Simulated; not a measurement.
# LuH3: a trial structure relaxed

Aim: relax a trial structure of LuH3 and see where it ends.

Method: DFT PBE, scalar-relativistic, plane waves, PAW.

**1. The starting structure**

It takes space group P4/mmm (No. 123, tetragonal). The conventional cell has a = 3.516 Å, b = 3.516 Å, c = 3.213 Å, α = 90.00°, β = 90.00°, γ = 90.00°. Around Lu (site symmetry 4/mmm) lie 12 H at 2.38 to 2.49 Å. Around H (site symmetry mmm) lie 4 Lu at 2.38 Å and 4 H at 2.38 Å. H (site symmetry 4/mmm) is surrounded by 8 H at 2.38 Å and 4 Lu at 2.49 Å.

As a file:

```xyz
4
Lattice="3.5155 0.0000 0.0000 0.0000 3.5155 0.0000 0.0000 0.0000 3.2132" Properties=species:S:1:pos:R:3 pbc="T T T"
Lu    0.0000    0.0000    0.0000
H     0.0000    1.7578    1.6066
H     1.7578    0.0000    1.6066
H     1.7578    1.7578    0.0000
```

Recipe of the guess: species swapped into a database cell of SnPd3 (P4/mmm, No. 123), with Lu on the Sn sites and H on the Pd sites. Lengths come from tabulated atomic sizes and are only a guess.

**2. A first look at the guess**

input.yaml

```yaml
crystal:
  lattice:
    - [3.51554187, 0.0, 0.0]
    - [0.0, 3.51554187, 0.0]
    - [0.0, 0.0, 3.21322244]
  atoms:
    - { symbol: Lu, position: [0.0, 0.0, 0.0] }
    - { symbol: H, position: [0.0, 0.5, 0.5] }
    - { symbol: H, position: [0.5, 0.0, 0.5] }
    - { symbol: H, position: [0.5, 0.5, 0.0] }
basis:
  ecutwfc: 420
kpoints:
  mp_grid: { grid: [6, 6, 6] }
hamiltonian:
  xc: pbe
scf:
  occupations: { method: gaussian, width: 0.1 }
  lower_state_search: "off"
output:
  forces: true
  stress: true
  eigenvalues: true
```

Launch:

```
$ dft run input.yaml --threads 1 --pin off --max-ram 2048MiB --backend cpu --events-out ev --progress --plain --runs-dir out
```

Output, cut to the lines that bear on the results:

```text
Warning: RAYON_NUM_THREADS=1 ignored (pool sized by the plan → 1); use --threads N
[...]
Pseudopotentials: kind: paw
Pseudopotential: Lu, paw, valence charge 25, recommended cutoff 420 eV (normal), Lu.paw
Pseudopotential: H, paw, valence charge 1, recommended cutoff 420 eV (normal), H.paw
Functional definition: PBE
[...]
Crystal: 4 atoms, lattice volume = 39.712 Å³
Basis set: ecut = 420 eV, 759 PW (Γ), exchange–correlation on 48×48×48 points (8 copies of the dense FFT grid, shifted against one another)
Bands: 18, of which v1, the nominal top of the filled ones, is band 14 counted from 1 (13 counted from 0)
Symmetry: 16 space group operations
Space group: P4/mmm (ITA 123), of the structure as read, at distance tolerance 3.4e-5 Å
k-points: 40 of 216
[...]
SCF iter   1: F=—  HF=-14781.115845 eV  |F-HF|=—  |Δ(HF+E_count)|=         —  Δρ=3.47e-3  dr2=5.70e-3  ethr=1.77e-3  ⟨swp⟩=5.4  Hψ=3808  notcnv=0
[...]
SCF iter   8: F=-14781.110375 eV  HF=-14781.110375 eV  |F-HF|=4.35e-9  |Δ(HF+E_count)|=   4.48e-8  Δρ=1.04e-5  dr2=3.22e-8  ethr=3.57e-10  ⟨swp⟩=8.2  Hψ=4276  notcnv=0
[...]
SCF converged after 8 iterations
Free energy (F): -14781.110375 eV
[...]
E sigma→0 (E₀):  -14781.109686 eV
Entropy (-TS):   -0.001378 eV (-0.344 meV/atom)
Fermi energy:    9.923972 eV
[...]
--- Forces (eV/Å), atoms counted from 1 ---
  atom   1  Lu     0.00000000     0.00000000     0.00000000
  atom   2  H      0.00000000     0.00000000     0.00000000
  atom   3  H     -0.00000000    -0.00000000    -0.00000000
  atom   4  H      0.00000000    -0.00000000    -0.00000000
[...]
--- Stress (GPa, compression-positive) ---
      -16.632707       0.000000       0.000000
        0.000000     -16.632707       0.000000
        0.000000       0.000000      -0.575490
  P = ⅓ Tr σ = -11.2803 GPa (-112.803 kbar)
--- Band table (eV; the first three rows and the last of 40) ---
  k-point 0: bands = ["-46.3495", "-16.8892", "-16.8892", "-16.7970", "1.5614", "4.8890", "4.8890", "4.9153", "4.9342", "4.9342", "4.9351", "4.9506", "7.2504", "8.2225", "15.1327", "15.1962", "15.7317", "15.7317"]
[...]
```

Run time: 1 s. Hardware: 1 thread of Intel Xeon 6975P-C (Granite Rapids), shared host; peak memory 0.34 GiB.

The probe gives pressure -11.3 GPa, largest force 0.00 eV/Å, gap on this mesh none (metal). A cheap, loose relaxation comes first.

**3. Coarse relaxation**

Edit input.yaml of step 2 so:

```diff
@@ -23 +23,6 @@
   eigenvalues: true
+relax:
+  adjacent_minimum: "off"
+  f_tol: 0.04
+  max_steps: 70
+  cell: { stress_tol: 0.4 }
```

Launch:

```
$ dft run input.yaml --threads 1 --pin off --max-ram 2048MiB --backend cpu --events-out ev --progress --plain --runs-dir out
```

Output:

```text
Warning: RAYON_NUM_THREADS=1 ignored (pool sized by the plan → 1); use --threads N
Engine: dft, x86_64-unknown-linux-gnu
[... 4 set-up lines as earlier in the session ...]
  parameter kappa = 0.804
  parameter beta = 0.06672455060314922
  exchange = pbe_x(kappa = kappa, mu = beta*pi^2/3)
  correlation = pbe_c(beta = beta)
Crystal: 4 atoms, lattice volume = 39.712 Å³
Basis set: ecut = 420 eV, 759 PW (Γ), exchange–correlation on 48×48×48 points (8 copies of the dense FFT grid, shifted against one another)
Bands: 18, of which v1, the nominal top of the filled ones, is band 14 counted from 1 (13 counted from 0)
[... 2 set-up lines as earlier in the session ...]
k-points: 40 of 216
Non-local potential: Lu, projectors of the file, l = 0: 3, l = 1: 2, l = 2: 2, l = 3: 3
Non-local potential: H, projectors of the file, l = 0: 2, l = 1: 1
PAW form: soft (Blöchl's): semilocal exchange-correlation on the pseudo side does not see the compensation charge
PAW one-centre angular grid: Lu, 590 points (default); XC on 64 Gauss nodes
PAW one-centre angular grid: H, 110 points (default); XC on 64 Gauss nodes
Initial density: superposition of atomic densities (neutral atoms: chi_scale 0, normalization atom), corrected by the library's trained network
Initial wavefunctions: pseudopotential atomic-orbital guess
Functional: x = pbe(κ = 0.804, μ = 0.2195149727645171), c = pbe(β = 0.06672455060314922)
SCF iter   1: F=—  HF=-14781.115844 eV  |F-HF|=—  |Δ(HF+E_count)|=         —  Δρ=3.47e-3  dr2=5.70e-3  ethr=1.77e-3  ⟨swp⟩=5.4  Hψ=3808  notcnv=0
preconditioner: auto → Kerker (q_TF=auto, 2.574 Å⁻¹)  [metal: Δε(μ)=0.046 eV  Ē_g=13.540 eV  σ=0.100 eV  W_gap=0.24  n_scr=10 (ndim 8)  ℏωp=30.0 eV  f_vac=0.001  D(μ)=0.33/eV (n_scr^D=0)]
SCF iter   2: F=—  HF=-14781.112775 eV  |F-HF|=—  |Δ(HF+E_count)|=   3.07e-3  Δρ=2.15e-3  dr2=1.83e-3  ethr=2.04e-5  ⟨swp⟩=3.1  Hψ=1998  notcnv=0
SCF iter   3: F=—  HF=-14781.110699 eV  |F-HF|=—  |Δ(HF+E_count)|=   2.08e-3  Δρ=1.48e-3  dr2=1.24e-3  ethr=6.52e-6  ⟨swp⟩=3.4  Hψ=1584  notcnv=0
SCF iter   4: F=—  HF=-14781.110449 eV  |F-HF|=—  |Δ(HF+E_count)|=   2.50e-4  Δρ=4.70e-4  dr2=6.73e-5  ethr=4.42e-6  ⟨swp⟩=2.1  Hψ=1158  notcnv=0
SCF iter   5: F=—  HF=-14781.110401 eV  |F-HF|=—  |Δ(HF+E_count)|=   4.80e-5  Δρ=2.55e-4  dr2=1.68e-5  ethr=2.40e-7  ⟨swp⟩=2.8  Hψ=1489  notcnv=0
SCF iter   6: F=—  HF=-14781.110380 eV  |F-HF|=—  |Δ(HF+E_count)|=   2.13e-5  Δρ=1.01e-4  dr2=2.31e-6  ethr=5.99e-8  ⟨swp⟩=3.0  Hψ=1607  notcnv=0
SCF iter   7: F=—  HF=-14781.110375 eV  |F-HF|=—  |Δ(HF+E_count)|=   5.05e-6  Δρ=2.43e-5  dr2=1.59e-7  ethr=8.24e-9  ⟨swp⟩=3.2  Hψ=1632  notcnv=0
SCF iter   8: F=-14781.110375 eV  HF=-14781.110375 eV  |F-HF|=4.27e-9  |Δ(HF+E_count)|=   4.55e-8  Δρ=1.04e-5  dr2=3.22e-8  ethr=3.57e-10  ⟨swp⟩=8.2  Hψ=4285  notcnv=0
SCF 1 converged in 8 iterations: F = -14781.110375 eV  dr2 = 3.22e-8
relax step   1: F+E_penalty+E_count = -14781.11037494 eV  Δ(F+E_penalty+E_count) = +0.000e0 eV  max|allowed force component| = 3.932e-30 eV/Å  Δτ_max = 0.0000 Å  P = -11.280 GPa  Ω = 39.712 Å³  (8 SCF iters, dr2 threshold 1.00e-7 eV, accepted)
Crystal: 4 atoms, lattice volume = 35.985 Å³
Basis set: ecut = 420 eV, 723 PW (Γ), exchange–correlation on 48×48×48 points (8 copies of the dense FFT grid, shifted against one another)
Initial density: handed on by an earlier stage of this run
Initial wavefunctions: those handed on with the density
iter 1 solved again at ethr=8.79e-5 eV; its pass at ethr=3.10e-3 eV (dr2=2.46e-2 eV) is discarded
SCF iter   1: F=—  HF=-14781.429222 eV  |F-HF|=—  |Δ(HF+E_count)|=         —  Δρ=9.67e-3  dr2=2.46e-2  ethr=8.79e-5  ⟨swp⟩=2.3  Hψ=6683  notcnv=0
preconditioner: auto → none  [insulator: Δε(μ)=0.685 eV  Ē_g=13.562 eV  σ=0.100 eV  W_gap=1.00  n_scr=6 (ndim 8)  ℏωp=31.6 eV  f_vac=0.000  D(μ)=0.00/eV (n_scr^D=0)  ε∞_Penn≈6.4]
SCF iter   2: F=—  HF=-14781.424838 eV  |F-HF|=—  |Δ(HF+E_count)|=   4.38e-3  Δρ=2.86e-3  dr2=2.97e-3  ethr=8.79e-5  ⟨swp⟩=3.3  Hψ=1905  notcnv=0
SCF iter   3: F=—  HF=-14781.423275 eV  |F-HF|=—  |Δ(HF+E_count)|=   1.56e-3  Δρ=2.25e-3  dr2=1.01e-3  ethr=1.06e-5  ⟨swp⟩=3.0  Hψ=2061  notcnv=0
SCF iter   4: F=—  HF=-14781.423052 eV  |F-HF|=—  |Δ(HF+E_count)|=   2.23e-4  Δρ=1.11e-3  dr2=2.74e-4  ethr=3.59e-6  ⟨swp⟩=2.6  Hψ=1378  notcnv=0
SCF iter   5: F=—  HF=-14781.423034 eV  |F-HF|=—  |Δ(HF+E_count)|=   1.85e-5  Δρ=1.98e-4  dr2=8.09e-6  ethr=9.78e-7  ⟨swp⟩=2.1  Hψ=1340  notcnv=0
SCF iter   6: F=—  HF=-14781.423034 eV  |F-HF|=—  |Δ(HF+E_count)|=   7.08e-8  Δρ=9.49e-5  dr2=2.36e-6  ethr=2.89e-8  ⟨swp⟩=3.1  Hψ=1628  notcnv=0
SCF iter   7: F=-14781.423033 eV  HF=-14781.423033 eV  |F-HF|=1.21e-7  |Δ(HF+E_count)|=   6.55e-7  Δρ=3.09e-5  dr2=2.44e-7  ethr=1.43e-9  ⟨swp⟩=8.2  Hψ=5305  notcnv=0
SCF 2 converged in 7 iterations: F = -14781.423033 eV  dr2 = 2.44e-7
relax step   2: F+E_penalty+E_count = -14781.42303292 eV  Δ(F+E_penalty+E_count) = -3.127e-1 eV  max|allowed force component| = 1.972e-30 eV/Å  Δτ_max = 0.0000 Å  P = -5.880 GPa  Ω = 35.985 Å³  energy of the carried Pulay correction = +3.712e-3 eV  (7 SCF iters, dr2 threshold 4.00e-7 eV, accepted)
Crystal: 4 atoms, lattice volume = 32.494 Å³
Basis set: ecut = 420 eV, 619 PW (Γ), exchange–correlation on 48×48×48 points (8 copies of the dense FFT grid, shifted against one another)
iter 1 solved again at ethr=1.12e-4 eV; its pass at ethr=3.10e-3 eV (dr2=3.13e-2 eV) is discarded
SCF iter   1: F=—  HF=-14781.497149 eV  |F-HF|=—  |Δ(HF+E_count)|=         —  Δρ=1.14e-2  dr2=3.00e-2  ethr=1.12e-4  ⟨swp⟩=2.0  Hψ=6259  notcnv=0
preconditioner: auto → none  [insulator: Δε(μ)=0.728 eV  Ē_g=13.748 eV  σ=0.100 eV  W_gap=1.00  n_scr=6 (ndim 8)  ℏωp=33.2 eV  f_vac=0.000  D(μ)=0.00/eV (n_scr^D=0)  ε∞_Penn≈6.8]
SCF iter   2: F=—  HF=-14781.491007 eV  |F-HF|=—  |Δ(HF+E_count)|=   6.14e-3  Δρ=3.45e-3  dr2=3.54e-3  ethr=1.07e-4  ⟨swp⟩=3.1  Hψ=1602  notcnv=0
SCF iter   3: F=—  HF=-14781.488740 eV  |F-HF|=—  |Δ(HF+E_count)|=   2.27e-3  Δρ=2.55e-3  dr2=1.19e-3  ethr=1.27e-5  ⟨swp⟩=3.1  Hψ=1990  notcnv=0
SCF iter   4: F=—  HF=-14781.488482 eV  |F-HF|=—  |Δ(HF+E_count)|=   2.58e-4  Δρ=1.19e-3  dr2=2.75e-4  ethr=4.25e-6  ⟨swp⟩=2.1  Hψ=1216  notcnv=0
SCF iter   5: F=—  HF=-14781.488468 eV  |F-HF|=—  |Δ(HF+E_count)|=   1.43e-5  Δρ=1.79e-4  dr2=6.44e-6  ethr=9.81e-7  ⟨swp⟩=2.1  Hψ=1278  notcnv=0
SCF iter   6: F=—  HF=-14781.488467 eV  |F-HF|=—  |Δ(HF+E_count)|=   3.07e-7  Δρ=4.89e-5  dr2=4.46e-7  ethr=2.30e-8  ⟨swp⟩=3.7  Hψ=1748  notcnv=0
SCF iter   7: F=-14781.488467 eV  HF=-14781.488467 eV  |F-HF|=2.99e-9  |Δ(HF+E_count)|=   1.29e-7  Δρ=1.42e-5  dr2=1.61e-8  ethr=1.43e-9  ⟨swp⟩=9.2  Hψ=4544  notcnv=0
SCF 3 converged in 7 iterations: F = -14781.488467 eV  dr2 = 1.61e-8
relax step   3: F+E_penalty+E_count = -14781.48846725 eV  Δ(F+E_penalty+E_count) = -6.543e-2 eV  max|allowed force component| = 2.796e-31 eV/Å  Δτ_max = 0.0000 Å  P = +2.768 GPa  Ω = 32.494 Å³  energy of the carried Pulay correction = +7.537e-3 eV  (7 SCF iters, dr2 threshold 4.00e-7 eV, accepted)
Crystal: 4 atoms, lattice volume = 33.539 Å³
Basis set: ecut = 420 eV, 683 PW (Γ), exchange–correlation on 48×48×48 points (8 copies of the dense FFT grid, shifted against one another)
iter 1 solved again at ethr=1.27e-5 eV; its pass at ethr=3.10e-3 eV (dr2=3.55e-3 eV) is discarded
SCF iter   1: F=—  HF=-14781.501257 eV  |F-HF|=—  |Δ(HF+E_count)|=         —  Δρ=3.81e-3  dr2=3.70e-3  ethr=1.27e-5  ⟨swp⟩=2.8  Hψ=5843  notcnv=0
preconditioner: auto → none  [insulator: Δε(μ)=0.942 eV  Ē_g=13.896 eV  σ=0.100 eV  W_gap=1.00  n_scr=6 (ndim 8)  ℏωp=32.7 eV  f_vac=0.001  D(μ)=0.00/eV (n_scr^D=0)  ε∞_Penn≈6.5]
SCF iter   2: F=—  HF=-14781.500486 eV  |F-HF|=—  |Δ(HF+E_count)|=   7.71e-4  Δρ=1.14e-3  dr2=4.00e-4  ethr=1.27e-5  ⟨swp⟩=2.3  Hψ=1378  notcnv=0
SCF iter   3: F=—  HF=-14781.500226 eV  |F-HF|=—  |Δ(HF+E_count)|=   2.60e-4  Δρ=8.30e-4  dr2=1.32e-4  ethr=1.43e-6  ⟨swp⟩=3.2  Hψ=1870  notcnv=0
SCF iter   4: F=—  HF=-14781.500201 eV  |F-HF|=—  |Δ(HF+E_count)|=   2.49e-5  Δρ=3.85e-4  dr2=3.01e-5  ethr=4.73e-7  ⟨swp⟩=2.1  Hψ=1317  notcnv=0
SCF iter   5: F=—  HF=-14781.500201 eV  |F-HF|=—  |Δ(HF+E_count)|=   5.08e-8  Δρ=5.82e-5  dr2=6.92e-7  ethr=1.07e-7  ⟨swp⟩=2.2  Hψ=1283  notcnv=0
SCF iter   6: F=-14781.500201 eV  HF=-14781.500201 eV  |F-HF|=6.12e-8  |Δ(HF+E_count)|=   4.49e-8  Δρ=1.62e-5  dr2=6.09e-8  ethr=1.43e-9  ⟨swp⟩=9.4  Hψ=4669  notcnv=0
SCF 4 converged in 6 iterations: F = -14781.500201 eV  dr2 = 6.09e-8
relax step   4: F+E_penalty+E_count = -14781.50020114 eV  Δ(F+E_penalty+E_count) = -1.173e-2 eV  max|allowed force component| = 1.633e-31 eV/Å  Δτ_max = 0.0000 Å  P = -0.304 GPa  Ω = 33.539 Å³  energy of the carried Pulay correction = +6.353e-3 eV  (6 SCF iters, dr2 threshold 4.00e-7 eV, accepted)
Crystal: 4 atoms, lattice volume = 33.429 Å³
iter 1 solved again at ethr=2.49e-7 eV; its pass at ethr=3.10e-3 eV (dr2=6.98e-5 eV) is discarded
SCF iter   1: F=—  HF=-14781.500553 eV  |F-HF|=—  |Δ(HF+E_count)|=         —  Δρ=3.87e-4  dr2=3.82e-5  ethr=2.49e-7  ⟨swp⟩=3.2  Hψ=5310  notcnv=0
preconditioner: auto → none  [insulator: Δε(μ)=0.971 eV  Ē_g=13.843 eV  σ=0.100 eV  W_gap=1.00  n_scr=6 (ndim 8)  ℏωp=32.7 eV  f_vac=0.000  D(μ)=0.00/eV (n_scr^D=0)  ε∞_Penn≈6.6]
SCF iter   2: F=—  HF=-14781.500546 eV  |F-HF|=—  |Δ(HF+E_count)|=   6.97e-6  Δρ=1.15e-4  dr2=3.76e-6  ethr=1.37e-7  ⟨swp⟩=2.1  Hψ=1333  notcnv=0
SCF iter   3: F=—  HF=-14781.500544 eV  |F-HF|=—  |Δ(HF+E_count)|=   1.81e-6  Δρ=8.60e-5  dr2=1.37e-6  ethr=1.43e-9  ⟨swp⟩=10.7  Hψ=5169  notcnv=0
SCF iter   4: F=-14781.500544 eV  HF=-14781.500544 eV  |F-HF|=3.15e-7  |Δ(HF+E_count)|=   4.04e-7  Δρ=4.09e-5  dr2=3.27e-7  ethr=1.43e-9  ⟨swp⟩=5.1  Hψ=4094  notcnv=0
SCF 5 converged in 4 iterations: F = -14781.500544 eV  dr2 = 3.27e-7
relax step   5: F+E_penalty+E_count = -14781.50054352 eV  Δ(F+E_penalty+E_count) = -3.424e-4 eV  max|allowed force component| = 1.146e-30 eV/Å  Δτ_max = 0.0000 Å  P = -0.005 GPa  Ω = 33.429 Å³  energy of the carried Pulay correction = +6.477e-3 eV  (4 SCF iters, dr2 threshold 4.00e-7 eV, accepted)
Initial wavefunctions: pseudopotential atomic-orbital guess (no wavefunctions were taken with the density)
iter 1 solved again at ethr=7.05e-8 eV; its pass at ethr=3.10e-3 eV (dr2=1.97e-5 eV) is discarded
SCF iter   1: F=—  HF=-14781.496566 eV  |F-HF|=—  |Δ(HF+E_count)|=         —  Δρ=3.81e-4  dr2=4.95e-6  ethr=7.05e-8  ⟨swp⟩=5.2  Hψ=7121  notcnv=0
preconditioner: auto → none  [insulator: Δε(μ)=0.970 eV  Ē_g=13.847 eV  σ=0.100 eV  W_gap=1.00  n_scr=6 (ndim 8)  ℏωp=32.7 eV  f_vac=0.000  D(μ)=0.00/eV (n_scr^D=0)  ε∞_Penn≈6.6]
SCF iter   2: F=—  HF=-14781.496597 eV  |F-HF|=—  |Δ(HF+E_count)|=   3.06e-5  Δρ=1.98e-4  dr2=1.68e-6  ethr=1.77e-8  ⟨swp⟩=2.0  Hψ=1159  notcnv=0
SCF iter   3: F=—  HF=-14781.496604 eV  |F-HF|=—  |Δ(HF+E_count)|=   7.92e-6  Δρ=8.71e-5  dr2=3.55e-7  ethr=6.00e-9  ⟨swp⟩=2.5  Hψ=1494  notcnv=0
SCF iter   4: F=—  HF=-14781.496606 eV  |F-HF|=—  |Δ(HF+E_count)|=   1.74e-6  Δρ=1.69e-5  dr2=1.22e-8  ethr=1.27e-9  ⟨swp⟩=3.1  Hψ=1676  notcnv=0
SCF iter   5: F=-14781.496606 eV  HF=-14781.496606 eV  |F-HF|=7.29e-10  |Δ(HF+E_count)|=   8.43e-8  Δρ=2.20e-6  dr2=6.27e-10  ethr=9.14e-12  ⟨swp⟩=8.1  Hψ=4467  notcnv=0
SCF 6 converged in 5 iterations: F = -14781.496606 eV  dr2 = 6.27e-10
relax step   6: F+E_penalty+E_count = -14781.49660629 eV  Δ(F+E_penalty+E_count) = +3.937e-3 eV  max|allowed force component| = 7.473e-32 eV/Å  Δτ_max = 0.0000 Å  P = -0.094 GPa  Ω = 33.429 Å³  stress off target by 1.22e-1 GPa  SCF on the basis re-selected at this cell (its energy is not comparable with the rows above)  (5 SCF iters)
basis re-selected at this cell: Δ(F+E_penalty+E_count) = +3.937e-3 eV, ΔP = -0.088 GPa vs the last step (what re-selecting the basis moved, of the pressure what is left beyond the Pulay correction that the steps carried, after the strain that the cell walked since its last selection, with what the two solves' SCF thresholds leave and, on support functions, any second-order correction that the steps lacked; it is no measure of the basis error at this ecutwfc). This SCF's stress stands 1.22e-1 GPa from its target on what of the cell is left free (relax.cell.stress_tol is 4.00e-1 GPa) and its largest allowed force component is 7.47e-32 eV/Å (relax.f_tol is 4.00e-2 eV/Å): within both
SCF converged after 5 iterations
Free energy (F): -14781.496606 eV
Harris-Foulkes:  -14781.496606 eV  (|F-HF|=7.29e-10)
Internal energy: -14781.496606 eV  (E = F + TS)
E sigma→0 (E₀):  -14781.496606 eV
Fermi energy:    12.521081 eV
--- Per-component energies (eV) ---
  E_band       = -12.733578
  E_kinetic    = 461.833313
  E_local      = -6919.793202  (includes V_loc(G=0)·N_el)
  E_nonlocal   = 578.799107
  E_hartree    = 2905.151479
  E_xc         = -247.146768
  E_vxc        = -295.892601  (∫ρ·V_xc dr)
  E_paw        = -7374.843157  (= ΣΔE_a)
  E_vpaw       = 352.022865  (= ΣTr[D̂ρ^β])
  E_aug_tail   = -0.003597  (compensation charges beyond the density's cutoff)
  E_ewald      = -4185.493781
  E_smearing   = -0.000000  (= −TS)
  E_closure    = -0.000000  (closes the sum)
  Σ components = -14781.496606   (vs F -14781.496606, Δ=0.00e0)
--- Forces (eV/Å), atoms counted from 1 ---
  atom   1  Lu     0.00000000     0.00000000     0.00000000
  atom   2  H     -0.00000000    -0.00000000     0.00000000
  atom   3  H      0.00000000     0.00000000     0.00000000
  atom   4  H     -0.00000000     0.00000000     0.00000000
  max |Σ_I F_I| component: 1.02e-31 eV/Å
--- Stress (GPa, compression-positive) ---
       -0.121784       0.000000       0.000000
        0.000000      -0.121784       0.000000
        0.000000       0.000000      -0.038282
  P = ⅓ Tr σ = -0.0940 GPa (-0.940 kbar)
--- Band table (eV; the first three rows and the last of 40) ---
  k-point 0: bands = ["-43.4707", "-13.9488", "-13.9488", "-13.9483", "3.0241", "7.7542", "7.7542", "7.7543", "7.7879", "7.7879", "7.7879", "7.8236", "9.7669", "9.7712", "18.8130", "18.8155", "18.8155", "19.4438"]
  k-point 1: bands = ["-43.4641", "-14.0998", "-13.9363", "-13.9363", "3.5388", "7.7060", "7.7613", "7.7613", "7.7625", "7.7968", "7.7968", "7.8199", "9.6324", "10.1836", "17.4682", "17.4682", "18.0783", "18.7403"]
  k-point 2: bands = ["-43.4509", "-14.3898", "-13.9111", "-13.9111", "4.8961", "7.6350", "7.7102", "7.7695", "7.7695", "7.8128", "7.8235", "7.8235", "8.6472", "11.3515", "15.5506", "16.0097", "16.0097", "19.0618"]
  k-point 39: bands = ["-43.3939", "-14.3471", "-14.3458", "-14.3458", "7.7384", "7.7597", "7.7599", "7.7599", "7.8175", "7.8176", "7.8176", "7.9422", "7.9422", "7.9459", "17.1669", "18.8962", "18.8962", "18.8978"]
--- Relaxed structure (5 steps of the walk, 5 accepted, 1 SCFs on fresh bases) ---
  F+E_penalty+E_count = -14781.49660629 eV   max|allowed force component| = 7.473e-32 eV/Å   (the final SCF, on the basis selected at the relaxed cell)
  cell:  # Å, volume = 33.4293 Å³
    - [3.2217362379871015, 2.3690325691352826e-33, -4.266739290516042e-33]
    - [7.814086484582346e-34, 3.2217362379871015, -1.4511874899938643e-33]
    - [-3.582393294783868e-33, -1.3263924538311816e-33, 3.2206777626940912]
  atoms:
    - { symbol: Lu, position: [6.317935208886341e-36, -2.333907793491752e-36, 2.9559093813138204e-36] }
    - { symbol: H, position: [-1.250045026643105e-35, 0.5, 0.5000000000000001] }
    - { symbol: H, position: [0.5, 1.439332304851661e-34, 0.5000000000000001] }
    - { symbol: H, position: [0.5, 0.5, -1.9871905642694007e-35] }
```

Run time: 6.8 s. Hardware: 1 thread of Intel Xeon 6975P-C (Granite Rapids), shared host; peak memory 0.35 GiB.

Step by step:

| step | E - E(step 1) (eV/cell) | largest force component (eV/Å) | pressure (GPa) | volume (Å³) |
| --- | --- | --- | --- | --- |
| 1 | 0.0000 | 0.0000 | -11.28 | 39.71 |
| 2 | -0.3127 | 0.0000 | -5.88 | 35.99 |
| 3 | -0.3781 | 0.0000 | 2.77 | 32.49 |
| 4 | -0.3898 | 0.0000 | -0.30 | 33.54 |
| 5 | -0.3902 | 0.0000 | -0.01 | 33.43 |
| 6 | -0.3862 | 0.0000 | -0.09 | 33.43 |

Step 1 is the start. Step 6 repeats the geometry before it on a plane-wave basis chosen anew for that cell, so its energy need not be comparable with the rows above.

|  | before | after | change |
| --- | --- | --- | --- |
| a (Å) | 3.516 | 3.222 | -8.4 % |
| b (Å) | 3.516 | 3.222 | -8.4 % |
| c (Å) | 3.213 | 3.221 | +0.2 % |
| volume (Å³/atom) | 9.93 | 8.36 | -15.8 % |
| shortest distance (Å) | 2.381 | 2.278 | -4.4 % |
| space group (0.01 Å) | P4/mmm | Pm-3m | changed |

The run keeps the 16 symmetry operations of the start, so it could not have lowered the symmetry.

(Continued in part 2 of 2.)
